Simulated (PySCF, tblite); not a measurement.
# C6H10ClFO: geometry, infrared bands and NMR shifts

Aim: predict the infrared bands and NMR shifts of C6H10ClFO (`CO[C@@H]1CC[C@@H]1[C@@H](F)Cl`).

Computed with tblite 0.8.0 and PySCF 2.14.0, with density-fitted response routines of our own, on a single molecule in the gas phase. Atoms are numbered from 0 throughout.

## 1. Starting geometry

19 atoms, charge 0, multiplicity 1; geometry from: force field or distance geometry start.

Bonds of the start (Å): C0–O1 1.42, O1–C2 1.36, C2–C3 1.53, C3–C4 1.54, C4–C5 1.52, C5–C6 1.48, C6–F7 1.39, C6–Cl8 1.80, C5–C2 1.51, C0–H9 1.12, C0–H10 1.10, C0–H11 1.12, C2–H12 1.10, C3–H13 1.11, C3–H14 1.09, C4–H15 1.10, C4–H16 1.10, C5–H17 1.12, C6–H18 1.11.

## 2. Geometry optimisation with GFN2-xTB

The job: settings as JSON, then the geometry in Å.

```
{"job": {"kind": "relax", "xc": "GFN2-xTB", "basis": "xTB"}, "charge": 0, "multiplicity": 1}
C      2.144800    -1.188200    -0.552400
O      1.162700    -0.654700     0.323800
C      0.430700     0.232400    -0.400200
C      0.366900     1.657600     0.141100
C     -0.893800     1.195400     0.891300
C     -1.068100     0.221500    -0.260600
C     -1.745900    -1.057500     0.056400
F     -3.111900    -0.849100     0.155700
Cl    -1.520400    -2.128000    -1.370800
H      2.762700    -0.337600    -0.928300
H      2.844900    -1.854000    -0.030100
H      1.626900    -1.707900    -1.394100
H      0.789700     0.278400    -1.440600
H      1.180500     1.905900     0.852700
H      0.118400     2.380800    -0.639000
H     -1.604800     2.035600     0.947300
H     -0.666200     0.664400     1.831000
H     -1.504200     0.781900    -1.120800
H     -1.322800    -1.567600     0.945300
```

Command:

```bash
$ OMP_NUM_THREADS=1 python probes_run.py task.json out
```

One launch serves the whole session: the jobs run in the order shown.

Log:

```text
step      E/eV     max force
  0    -850.35481    2.832
  1    -850.59442    0.974
  2    -850.70844    0.755
  3    -850.82078    0.654
  4    -850.87439    0.553
  5    -850.91795    0.509
  6    -850.94153    0.376
  7    -850.96588    0.357
  8    -850.98586    0.362
  9    -851.00323    0.284
 10    -851.01661    0.273
 11    -851.02902    0.268
 12    -851.04126    0.236
 13    -851.05071    0.198
 14    -851.05647    0.216
 15    -851.06061    0.199
 16    -851.06390    0.155
 17    -851.06641    0.111
 18    -851.06838    0.110
 19    -851.07017    0.115
 20    -851.07234    0.145
 21    -851.07525    0.198
 22    -851.07897    0.200
 23    -851.08294    0.149
 24    -851.08626    0.114
 25    -851.08866    0.123
 26    -851.09044    0.114
 27    -851.09201    0.092
 28    -851.09362    0.088
 29    -851.09515    0.085
 30    -851.09652    0.089
 31    -851.09776    0.079
 32    -851.09890    0.069
 33    -851.09991    0.071
 34    -851.10073    0.059
 35    -851.10144    0.063
 36    -851.10215    0.064
 37    -851.10292    0.059
 38    -851.10385    0.079
 39    -851.10512    0.122
 40    -851.10686    0.137
 41    -851.10886    0.109
 42    -851.11062    0.083
 43    -851.11194    0.082
 44    -851.11304    0.096
 45    -851.11424    0.082
 46    -851.11543    0.077
 47    -851.11638    0.073
 48    -851.11717    0.072
 49    -851.11795    0.072
 50    -851.11871    0.054
 51    -851.11931    0.055
 52    -851.11983    0.054
 53    -851.12038    0.067
 54    -851.12151    0.073
 55    -851.12243    0.088
 56    -851.12358    0.078
 57    -851.12449    0.076
 58    -851.12537    0.062
 59    -851.12623    0.070
 60    -851.12710    0.070
 61    -851.12785    0.075
 62    -851.12825    0.071
 63    -851.12873    0.058
 64    -851.12902    0.042
 65    -851.12941    0.046
 66    -851.12978    0.050
 67    -851.13023    0.042
 68    -851.13052    0.031
 69    -851.13069    0.029
 70    -851.13081    0.026
 71    -851.13099    0.030
 72    -851.13116    0.026
 73    -851.13128    0.022
 74    -851.13133    0.020
 75    -851.13138    0.021
 76    -851.13147    0.025
 77    -851.13162    0.029
 78    -851.13184    0.033
 79    -851.13209    0.041
 80    -851.13239    0.041
 81    -851.13277    0.049
 82    -851.13327    0.062
 83    -851.13376    0.095
 84    -851.13438    0.076
 85    -851.13507    0.053
 86    -851.13565    0.053
 87    -851.13641    0.060
 88    -851.13724    0.079
 89    -851.13768    0.065
 90    -851.13802    0.054
 91    -851.13828    0.050
 92    -851.13838    0.027
 93    -851.13848    0.023
 94    -851.13855    0.030
 95    -851.13864    0.037
 96    -851.13877    0.034
 97    -851.13896    0.031
 98    -851.13917    0.030
 99    -851.13939    0.027
100    -851.13956    0.037
101    -851.13975    0.034
102    -851.13992    0.032
103    -851.14018    0.041
104    -851.14030    0.041
105    -851.14055    0.048
106    -851.14075    0.028
107    -851.14084    0.034
108    -851.14096    0.028
109    -851.14103    0.020
110    -851.14114    0.016
111    -851.14117    0.013
112    -851.14123    0.014
113    -851.14127    0.016
114    -851.14132    0.022
115    -851.14136    0.016
116    -851.14139    0.015
117    -851.14142    0.013
118    -851.14147    0.020
119    -851.14155    0.030
120    -851.14169    0.033
121    -851.14190    0.031
122    -851.14221    0.044
123    -851.14271    0.067
124    -851.14357    0.097
125    -851.14494    0.120
126    -851.14716    0.107
127    -851.14884    0.175
128    -851.14444    0.374
129    -851.15150    0.079
130    -851.15229    0.085
131    -851.15355    0.094
132    -851.15435    0.065
133    -851.15459    0.073
134    -851.15502    0.040
135    -851.15522    0.033
136    -851.15550    0.030
137    -851.15580    0.037
138    -851.15602    0.038
139    -851.15643    0.038
140    -851.15679    0.048
141    -851.15722    0.073
142    -851.15776    0.070
143    -851.15845    0.071
144    -851.15923    0.066
145    -851.15955    0.107
146    -851.16086    0.085
147    -851.16175    0.075
148    -851.16367    0.078
149    -851.16421    0.069
150    -851.16477    0.045
151    -851.16545    0.050
152    -851.16591    0.082
153    -851.16668    0.069
154    -851.16758    0.052
155    -851.16797    0.045
156    -851.16834    0.037
157    -851.16857    0.026
158    -851.16871    0.024
159    -851.16878    0.018
160    -851.16882    0.014
161    -851.16886    0.010
162    -851.16888    0.009
```

Along the way: (not every step is listed)

| step | energy from step 0 (eV) | largest force (eV/Å) |
| --- | --- | --- |
| 0 | 0.0000 | 2.8319 |
| 1 | -0.2396 | 0.9744 |
| 2 | -0.3536 | 0.7548 |
| 3 | -0.4660 | 0.6541 |
| 4 | -0.5196 | 0.5526 |
| 5 | -0.5631 | 0.5094 |
| 6 | -0.5867 | 0.3761 |
| 7 | -0.6111 | 0.3568 |
| 8 | -0.6310 | 0.3621 |
| 22 | -0.7242 | 0.1999 |
| 36 | -0.7473 | 0.0643 |
| 50 | -0.7639 | 0.0535 |
| 64 | -0.7742 | 0.0425 |
| 78 | -0.7770 | 0.0332 |
| 92 | -0.7836 | 0.0266 |
| 106 | -0.7859 | 0.0277 |
| 120 | -0.7869 | 0.0332 |
| 134 | -0.8002 | 0.0400 |
| 148 | -0.8089 | 0.0776 |
| 157 | -0.8138 | 0.0262 |
| 158 | -0.8139 | 0.0239 |
| 159 | -0.8140 | 0.0182 |
| 160 | -0.8140 | 0.0145 |
| 161 | -0.8140 | 0.0103 |
| 162 | -0.8141 | 0.0090 |

Distances of close pairs at the start and the end, largest changes first:

```
  bond  before (Å)  after (Å)  change (Å)
 O1–C2       1.359      1.401      +0.042
 C2–C5       1.505      1.546      +0.040
 C5–C6       1.482      1.514      +0.032
C5–H17       1.115      1.090      -0.025
 C4–C5       1.518      1.543      +0.024
C6–Cl8       1.798      1.776      -0.022
C3–H13       1.109      1.088      -0.021
 C6–F7       1.385      1.364      -0.021
```

The final coordinates are the input of the step that follows.

## 3. Infrared spectrum with GFN2-xTB

The job: settings as JSON, then the geometry in Å.

```
{"job": {"kind": "ir", "xc": "GFN2-xTB", "basis": "xTB"}, "charge": 0, "multiplicity": 1}
C      2.295044    -1.020089    -0.741421
O      0.927410    -1.019242    -0.410093
C      0.290168     0.199638    -0.674176
C      0.481436     1.322297     0.371930
C     -1.042733     1.423086     0.530223
C     -1.225284     0.184288    -0.370826
C     -1.680810    -1.048613     0.380836
F     -2.897869    -0.823977     0.954658
Cl    -1.843511    -2.432304    -0.720790
H      2.850521    -0.278555    -0.156353
H      2.665115    -2.016858    -0.510883
H      2.442238    -0.811715    -1.807838
H      0.510408     0.527851    -1.699686
H      0.983252     0.959953     1.266200
H      0.981732     2.218205     0.013282
H     -1.469932     2.324040     0.098023
H     -1.417839     1.305741     1.543847
H     -1.870247     0.332161    -1.237565
H     -0.988903    -1.336659     1.178334
```

Log:

```text
mode    cm-1     km/mol
  1      42.6      0.89
  2      54.9      0.04
  3      97.7      4.40
  4     110.6      0.24
  5     180.6      0.63
  6     195.2      0.50
  7     286.7      2.93
  8     312.3      4.78
  9     366.1      9.28
 10     400.5      9.56
 11     441.8      8.48
 12     529.2      2.89
 13     722.8      4.25
 14     759.0      1.78
 15     809.1     10.74
 16     895.0      3.94
 17     913.8     12.82
 18    1005.1      0.17
 19    1022.7     81.52
 20    1034.8     33.52
 21    1044.7      4.49
 22    1066.5     47.05
 23    1096.4      1.94
 24    1122.8     30.82
 25    1134.1      3.61
 26    1155.8     20.48
 27    1171.4     51.72
 28    1178.6     14.02
 29    1198.2      7.07
 30    1222.3      1.90
 31    1229.5     25.30
 32    1241.6      2.02
 33    1247.0     10.61
 34    1257.3      1.68
 35    1317.3     15.21
 36    1322.8     23.85
 37    1403.8      0.73
 38    1457.5      1.09
 39    1467.5      6.54
 40    1477.1      2.57
 41    1487.1      4.15
 42    2865.6     50.43
 43    2907.8     45.25
 44    2929.5     52.09
 45    2940.7      2.83
 46    2984.8     20.66
 47    3014.8      4.64
 48    3024.2     30.31
 49    3030.3     26.96
 50    3030.8      9.83
 51    3033.8     43.47
```

The strongest bands and the atoms that carry them (share of the mass-weighted mode):

| cm⁻¹ | km/mol | atoms |
| --- | --- | --- |
| 1023 | 81.5 | C6 37 %, F7 21 % |
| 1035 | 33.5 | C2 22 %, C6 13 % |
| 1066 | 47.0 | O1 24 %, C0 22 % |
| 1171 | 51.7 | C2 23 %, C5 16 %, H18 13 %, H14 12 % |
| 2866 | 50.4 | H12 93 % |
| 2908 | 45.2 | H11 62 %, H9 29 % |
| 2930 | 52.1 | H9 64 %, H11 31 % |
| 3034 | 43.5 | H15 73 % |

## 4. Shielding tensors: PBE0/pcSseg-1

The job, as its differences from that of step 3:

```diff
@@ -1,2 +1,2 @@
-{"job": {"kind": "ir", "xc": "GFN2-xTB", "basis": "xTB"}, "charge": 0, "multiplicity": 1}
+{"job": {"kind": "nmr", "xc": "PBE0", "basis": "pcSseg-1"}, "charge": 0, "multiplicity": 1}
 C      2.295044    -1.020089    -0.741421
```

Method: GIAO PBE0/pcSseg-1 NMR shielding, non-relativistic, gas phase.

Log:

```text
coarse grid: 16512 points
cycle   1  E = -869.0360942201  dE =  1.222e+00  |g| = 7.331e-01  |ddm| = 3.864e+00
cycle   2  E = -868.9459714687  dE =  9.012e-02  |g| = 1.047e+00  |ddm| = 1.360e+00
cycle   3  E = -869.1383025602  dE = -1.923e-01  |g| = 8.038e-02  |ddm| = 8.468e-01
cycle   4  E = -869.1393082232  dE = -1.006e-03  |g| = 4.036e-02  |ddm| = 8.874e-02
cycle   5  E = -869.1396616634  dE = -3.534e-04  |g| = 7.459e-03  |ddm| = 3.776e-02
cycle   6  E = -869.1396727822  dE = -1.112e-05  |g| = 2.592e-03  |ddm| = 8.469e-03
cycle   7  E = -869.1396740394  dE = -1.257e-06  |g| = 7.550e-04  |ddm| = 2.548e-03
final grid: 155528 points
cycle   8  E = -869.2121392278  dE = -5.230e-05  |g| = 1.295e-02  |ddm| = 3.531e-02
cycle   9  E = -869.2121081449  dE =  3.108e-05  |g| = 1.838e-02  |ddm| = 2.188e-02
cycle  10  E = -869.2121728317  dE = -6.469e-05  |g| = 1.531e-03  |ddm| = 1.327e-02
cycle  11  E = -869.2121732684  dE = -4.367e-07  |g| = 3.045e-04  |ddm| = 1.552e-03
cycle  12  E = -869.2121732865  dE = -1.813e-08  |g| = 8.690e-05  |ddm| = 3.479e-04
cycle  13  E = -869.2121732878  dE = -1.279e-09  |g| = 3.433e-05  |ddm| = 1.041e-04
cycle  14  E = -869.2121732880  dE = -2.133e-10  |g| = 7.025e-06  |ddm| = 2.676e-05
converged SCF energy = -869.2121732880

GIAO shielding tensors (ppm)
atom      isotropic    diamagn.    paramagn.     s11        s22        s33       span
  0 C      129.592     243.203    -113.611     94.145    110.063    184.566     90.421
  1 O      291.825     397.994    -106.169    260.774    286.292    328.410     67.636
  2 C      111.515     245.933    -134.418     87.602     96.065    150.879     63.278
  3 C      158.919     250.222     -91.303    141.342    153.660    181.754     40.412
  4 C      169.286     249.611     -80.325    155.570    165.534    186.754     31.184
  5 C      137.084     252.184    -115.100    121.419    140.645    149.188     27.769
  6 C       75.999     244.212    -168.213     40.014     77.391    110.591     70.577
  7 F      337.902     469.985    -132.083    268.829    333.493    411.384    142.556
  8 Cl     687.007    1146.181    -459.174    421.286    620.558   1019.176    597.890
  9 H       28.412      29.054      -0.642     24.032     26.383     34.822     10.791
 10 H       27.978      28.015      -0.037     23.556     25.621     34.758     11.202
 11 H       28.770      28.312       0.458     24.758     26.161     35.391     10.633
 12 H       27.855      32.238      -4.383     25.328     27.434     30.805      5.477
 13 H       29.743      31.012      -1.269     26.527     28.356     34.345      7.819
 14 H       29.426      30.601      -1.175     25.448     27.351     35.480     10.032
 15 H       29.736      30.208      -0.472     26.034     27.122     36.051     10.017
 16 H       29.743      29.940      -0.198     25.950     28.116     35.163      9.213
 17 H       28.769      31.786      -3.017     25.277     29.327     31.702      6.424
 18 H       25.230      29.349      -4.119     23.188     25.290     27.214      4.026
```

Wall time 51 s (1 thread of Arm Neoverse V1, shared host); peak memory 0.93 GiB.

Shifts follow as δ = σ(reference) − σ, with reference shieldings (ppm) from runs at the same level and on the same kind of geometry: ¹H TMS 31.72, ¹³C TMS 186.9, ¹⁹F CFCl3 170.9, ¹⁷O H2O 336.1, ³⁵Cl HCl 950. The references are single molecules in the gas phase, so shifts against H2O, NH3 or PH3 are not on the usual liquid scales. Atoms listed in one row are averaged.

```
       atoms                               environment  σ (ppm)  δ (ppm)  δ scaled to CDCl3
          C6                 sp3 CH bonded to Cl and F     76.0    110.9              106.3
          C2                        sp3 CH bonded to O    111.5     75.4               71.7
          C0                 methyl carbon bonded to O    129.6     57.3               54.0
          C5                          sp3 CH in a ring    137.1     49.8               46.7
          C3                         sp3 CH2 in a ring    158.9     28.0               25.4
          C4                         sp3 CH2 in a ring    169.3     17.6               15.3
         H18  hydrogen on an sp3 CH bonded to Cl and F    25.23     6.49               6.22
         H12         hydrogen on an sp3 CH bonded to O    27.86     3.86               3.75
H9, H10, H11   hydrogen on a methyl carbon bonded to O    28.39     3.33               3.24
         H17           hydrogen on an sp3 CH in a ring    28.77     2.95               2.88
         H14          hydrogen on an sp3 CH2 in a ring    29.43     2.29               2.26
         H15          hydrogen on an sp3 CH2 in a ring    29.74     1.98               1.97
         H13          hydrogen on an sp3 CH2 in a ring    29.74     1.97               1.97
         H16          hydrogen on an sp3 CH2 in a ring    29.74     1.97               1.97
          O1                              ether oxygen    291.8     44.3                  –
          F7                 fluorine on an sp3 carbon    337.9   -167.0                  –
         Cl8                      chlorine bonded to C      687      263                  –
```

The scaled column applies a straight-line fit of computed shieldings to shifts measured in CDCl3, with any fitted terms for Cl, Br or S neighbours, and one for carbons that bear F (root-mean-square error 0.16 ppm for H, 1.9 ppm for C).

The run also stored atomic charges by several schemes (e):

| atoms | Mulliken | IAO | Hirshfeld | ESP fit |
| --- | --- | --- | --- | --- |
| C0 | -0.02 | -0.20 | -0.04 | -0.13 |
| O1 | -0.51 | -0.39 | -0.13 | -0.37 |
| C2 | 0.10 | 0.09 | 0.05 | 0.22 |
| C3 | -0.17 | -0.30 | -0.08 | -0.17 |
| C4 | -0.13 | -0.27 | -0.07 | -0.20 |
| C5 | -0.33 | -0.14 | -0.05 | 0.11 |
| C6 | 0.28 | 0.19 | 0.09 | -0.12 |
| F7 | -0.30 | -0.30 | -0.10 | -0.14 |
| Cl8 | -0.11 | -0.09 | -0.07 | -0.11 |

Mayer bond orders: C0–O1 0.93, O1–C2 0.91, C2–C3 1.02, C3–C4 1.07, C4–C5 1.01, C5–C6 0.97, C6–F7 0.92, C6–Cl8 1.02, C5–C2 0.96.

Ring of atoms C2, C3, C4, C5: NICS(0) 0.3, NICS(1) -0.6, NICS(1)zz 3.6 ppm.

The two faces differ (NICS(1)zz 0.6 and 6.6 ppm).

Orbitals, density, ELF and potential are computed afterwards from the orbital file.

Frontier orbitals at PBE0/pcSseg-1, with the share of their density that lies nearest to each atom:

```csv
orbital,energy (eV),lies on
HOMO,-7.48,O1 52 %; C3 10 %; C2 6 %
LUMO,0.85,"Cl8 19 %; C6 14 %; H15, H17 about 11 % each"
```

ELF in a plane through or near 6 of the atoms.

Ten even steps from ' ' (0.00) to '@' (0.99):
```
                                                        
                                ..                      
                          ::--==++++==::                
                        --**##%%%%%%##++..              
                      ..++%%%%%%##%%%%--                
            ..          ..**%%##++##==    ::..          
        ==##%%**    ----    ::==%%##==--####==..        
      ..##@@@@%%--::%%@@**    ::--++--##%%%%**::        
        --**%%**==##==--##..  --%%##++--####==::        
          ..==::..########----==++**::  ..::..          
          ::##@@%%--..--++++==::**%%++..                
        ..==%%@@%%..  ==%%%%**++++..==++::              
          ..**##::    --++==--@@%%::++**::              
                    ..##@@@@##++++++**++::              
                    ++@@@@@@@@--  ..----..              
                    ::%%@@@@##..                        
                        ::..                            
                                                        
                                                        
                                                        
```
The map spans 11.3 Å across and 11.0 Å up, centred on the molecule. Atoms in the plane (x, y in Å): C0 (-2.6, 0.4), O1 (-1.2, 0.8), C3 (0.0, -1.5), C4 (1.5, -1.1), C6 (1.5, 1.4), H14 (-0.4, -2.4).

On the surface of density 0.002 e/bohr³ the electrostatic potential runs from -1.21 V near O1 to 0.92 V near H18.

## 5. What came out

| quantity | value |
| --- | --- |
| strongest single infrared mode (GFN2-xTB) | 1023 cm⁻¹, 82 km/mol |
| zero-point energy (GFN2-xTB) | 94.7 kcal/mol |
| ¹³C shifts against TMS (PBE0/pcSseg-1) | 110.9, 75.4, 57.3, 49.8, 28.0, 17.6 ppm |
| ¹H shifts against TMS (PBE0/pcSseg-1) | 6.49, 3.86, 3.33, 2.95, 2.29, 1.98, 1.97, 1.97 ppm |
| ¹⁷O shifts against H2O (PBE0/pcSseg-1) | 44.3 ppm |
| ¹⁹F shifts against CFCl3 (PBE0/pcSseg-1) | -167.0 ppm |
| ³⁵Cl shifts against HCl (PBE0/pcSseg-1) | 263 ppm |
| surface potential, least and greatest | -1.21 V and 0.92 V |

In words: The optimisation took 162 steps and gained 0.814 eV; among the bonded pairs, O1–C2 (with another pair as far) changed most, from 1.359 to 1.401 Å. No mode is imaginary among the 51: a minimum at this level. The strongest single mode, at 1023 cm⁻¹, is spread over many atoms; the largest shares are those of C6, F7. Unscaled tight-binding wavenumbers are off by several per cent, some by more. Its intensities can rank the bands wrongly. The most deshielded hydrogen is H18 (hydrogen on an sp3 CH bonded to Cl and F), at 6.49 ppm: its carbon carries Cl and F, an electronegative neighbour. At PBE0/pcSseg-1: Shielding is most anisotropic at Cl8 (span 598 ppm, paramagnetic term -459 ppm).
